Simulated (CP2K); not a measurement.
# C2H5BN (SMILES B[N]C=C) at AM1

Aim: the vertical doublet–quartet gap of C2H5BN at AM1, from 2 runs. 

Program for the calculation: CP2K 2026.2.

6 further runs of the same task are left out: 3 that didn't finish, 3 set aside as unsound or not needed.

**1. The system as given**

C2H5BN: 9 atoms, total charge 0, spin state doublet. SMILES: `B[N]C=C`. The coordinates come from a PBE0-D4/def2-TZVP relaxation.

Bond lengths: B1–N2 1.342 Å, N2–C3 1.284 Å, C3–C4 1.392 Å, B1–H5 1.202 Å, B1–H6 1.202 Å, C3–H7 1.093 Å, C4–H8 1.082 Å, C4–H9 1.083 Å. Angles: B1–N2–C3 179.9°, N2–C3–C4 123.6°, N2–B1–H5 119.4°, N2–B1–H6 119.4°, N2–C3–H7 118.2°, C4–C3–H7 118.1°, C3–C4–H8 120.6°, C3–C4–H9 120.2°, H5–B1–H6 121.3°, H8–C4–H9 119.2°.

**2. A single-point energy at AM1**

molecule.inp reads:

```
&global
  project_name molecule
  run_type ENERGY
  print_level MEDIUM
&end

&force_eval
  method QS
  &dft
    multiplicity 2
    unrestricted_kohn_sham T
    &qs
      method AM1
      eps_default 1.0E-10
      &se
        &coulomb
          cutoff [angstrom] 50
          rc_range [angstrom] 0
        &end
        &exchange
          cutoff [angstrom] 50
          rc_range [angstrom] 0
        &end
      &end
    &end
    &poisson
      periodic NONE
      poisson_solver ANALYTIC
    &end
    &scf
      scf_guess ATOMIC
      eps_scf 1.0E-07
      max_scf 40
      &ot
        minimizer DIIS
        preconditioner FULL_ALL
      &end
      &outer_scf
        eps_scf 1.0E-07
        max_scf 5
      &end
    &end
    &print
      &moments
        periodic F
        reference COM
        max_moment 1
      &end
      &mo_cubes
        nlumo 1
        nhomo -1
        write_cube F
      &end
      &hirshfeld OFF
      &end
    &end
  &end
  &subsys
    &cell
      abc 19.2 20.6 18
      periodic NONE
    &end
    &coord
      UNIT bohr
      B     -1.6338572     3.1649133    -0.2086258
      N     -0.9191628     0.7326468    -0.2006889
      C     -0.2384834    -1.5956847    -0.1929410
      C      2.1939720    -2.4010860     0.4011889
      H     -2.4583447     4.0893673     1.6947064
      H     -1.4341132     4.3783065    -2.1178161
      H     -1.6467073    -3.0269633    -0.6795455
      H      2.6656477    -4.3904007     0.3787011
      H      3.6384787    -1.0384045     0.8925176
    &end
    &topology
      &center_coordinates
      &end
    &end
  &end
&end
```

On the command line:

```sh
OMP_NUM_THREADS=1 cp2k.psmp molecule.inp > molecule.out
```

What it wrote:

```text
CP2K| version string:                                       CP2K version 2026.2
[...]
 GLOBAL| Method name                                                        CP2K
[...]
 GLOBAL| Run type                                                         ENERGY
[...]
                             - Atoms:                                          9
[...]
                             - Spherical basis functions:                     21
[...]
 Number of electrons:                                                         11
[...]
     1 OT DIIS     0.15E+00    0.1     0.20100727       -17.6115414559 -1.76E+01
[...]
    18 OT DIIS     0.15E+00    0.0     0.00000002       -22.0536764814 -3.62E-12
  *** SCF run converged in    18 steps ***
  Core-core repulsion energy [eV]:                           1171.29752232076635
  Core Hamiltonian energy [eV]:                              -922.62269139708587
  Two-electron integral energy [eV]:                        -1697.57177421213737
  Electronic energy [eV]:                                   -1771.40857850315456
  Total energy [eV]:                                         -600.11105618238821
  Atomic reference energy [eV]:                               601.64114714291009
  Heat of formation [kcal/mol]:                                35.28473857787540
[...]
 SE_DIPOLE| Moment [Debye]         -0.56692680       1.34667203      -0.05135222
 SE_DIPOLE| Derivative [a.u.]       0.00000000       0.00000000       0.00000000
 *** WARNING in qs_scf_post_se.F:140 :: Printing of MO cube files not ***
 *** implemented for Semi-Empirical method.                           ***
 ENERGY| Total FORCE_EVAL ( QS ) energy [hartree]            -22.053676481352408
[...]
```

Wall time 2.7 s (1 thread of Intel Xeon at 2.70GHz, shared host); peak memory 0.19 GiB.

**3. The quartet, same level**

qs.inp reads:

```
&GLOBAL
   PROJECT_NAME qs
   RUN_TYPE ENERGY
   PRINT_LEVEL MEDIUM
&END

&FORCE_EVAL
   METHOD Quickstep
   &DFT
      MULTIPLICITY 4
      UKS T
      &QS
         METHOD AM1
         EPS_DEFAULT 1.0E-10
         &SE
            &COULOMB
               CUTOFF [angstrom] 50
               RC_RANGE [angstrom] 0
            &END
            &EXCHANGE
               CUTOFF [angstrom] 50
               RC_RANGE [angstrom] 0
            &END
         &END
      &END
      &POISSON
         PERIODIC NONE
         POISSON_SOLVER ANALYTIC
      &END
      &SCF
         SCF_GUESS ATOMIC
         EPS_SCF 1.0E-07
         MAX_SCF 40
         &OT
            MINIMIZER DIIS
            PRECONDITIONER FULL_ALL
         &END
         &OUTER_SCF
            EPS_SCF 1.0E-07
            MAX_SCF 5
         &END
      &END
      &PRINT
         &MOMENTS
            PERIODIC F
            REFERENCE COM
            MAX_MOMENT 1
         &END
         &MO_CUBES
            NLUMO 1
            NHOMO -1
            WRITE_CUBE F
         &END
         &HIRSHFELD OFF
         &END
      &END
   &END
   &SUBSYS
      &CELL
         ABC 19.2 20.6 18
         PERIODIC NONE
      &END
      &COORD
         UNIT bohr
         B     -1.6338572     3.1649133    -0.2086258
         N     -0.9191628     0.7326468    -0.2006889
         C     -0.2384834    -1.5956847    -0.1929410
         C      2.1939720    -2.4010860     0.4011889
         H     -2.4583447     4.0893673     1.6947064
         H     -1.4341132     4.3783065    -2.1178161
         H     -1.6467073    -3.0269633    -0.6795455
         H      2.6656477    -4.3904007     0.3787011
         H      3.6384787    -1.0384045     0.8925176
      &END
      &TOPOLOGY
         &CENTER_COORDINATES
         &END
      &END
   &END
&END
```

On the command line:

```sh
OMP_NUM_THREADS=1 cp2k.psmp -i qs.inp > qs.out 2>&1
```

What it wrote:

```text
CP2K| version string:                                       CP2K version 2026.2
[...]
 GLOBAL| Method name                                                        CP2K
[...]
 GLOBAL| Run type                                                         ENERGY
[...]
                             - Atoms:                                          9
[...]
                             - Spherical basis functions:                     21
[...]
 Number of electrons:                                                         12
[...]
     1 OT DIIS     0.15E+00    0.1     0.18926144       -17.5156760776 -1.75E+01
[...]
    29 OT DIIS     0.15E+00    0.0     0.00000010       -21.9313707885  2.13E-09
  *** SCF run converged in    29 steps ***
  Core-core repulsion energy [eV]:                           1171.29752232076635
  Core Hamiltonian energy [eV]:                              -918.28141028231107
  Two-electron integral energy [eV]:                        -1699.59812212949009
  Electronic energy [eV]:                                   -1768.08047134705612
  Total energy [eV]:                                         -596.78294902628966
  Atomic reference energy [eV]:                               601.64114714291009
  Heat of formation [kcal/mol]:                               112.03271892149894
[...]
 SE_DIPOLE| Moment [Debye]          0.46540447      -0.47082867       0.08848975
 SE_DIPOLE| Derivative [a.u.]       0.00000000       0.00000000       0.00000000
 *** WARNING in qs_scf_post_se.F:140 :: Printing of MO cube files not ***
 *** implemented for Semi-Empirical method.                           ***
 ENERGY| Total FORCE_EVAL ( QS ) energy [hartree]            -21.931370788498178
[...]
```

Run time: 5.4 s. Hardware: 1 thread of Intel Xeon at 2.70GHz, shared host; peak memory 0.19 GiB.

**4. What came out**

Level: AM1.

```
                                        quantity           value
                           doublet: total energy    -22.05368 Eh
                          doublet: dipole moment          1.46 D
                      doublet: heat of formation   35.3 kcal/mol
                           quartet: total energy    -21.93137 Eh
                          quartet: dipole moment          0.67 D
                      quartet: heat of formation  112.0 kcal/mol
vertical energy of the quartet above the doublet        3.328 eV
```

In words: At this shape the quartet lies 3.33 eV (77 kcal/mol) above the doublet.
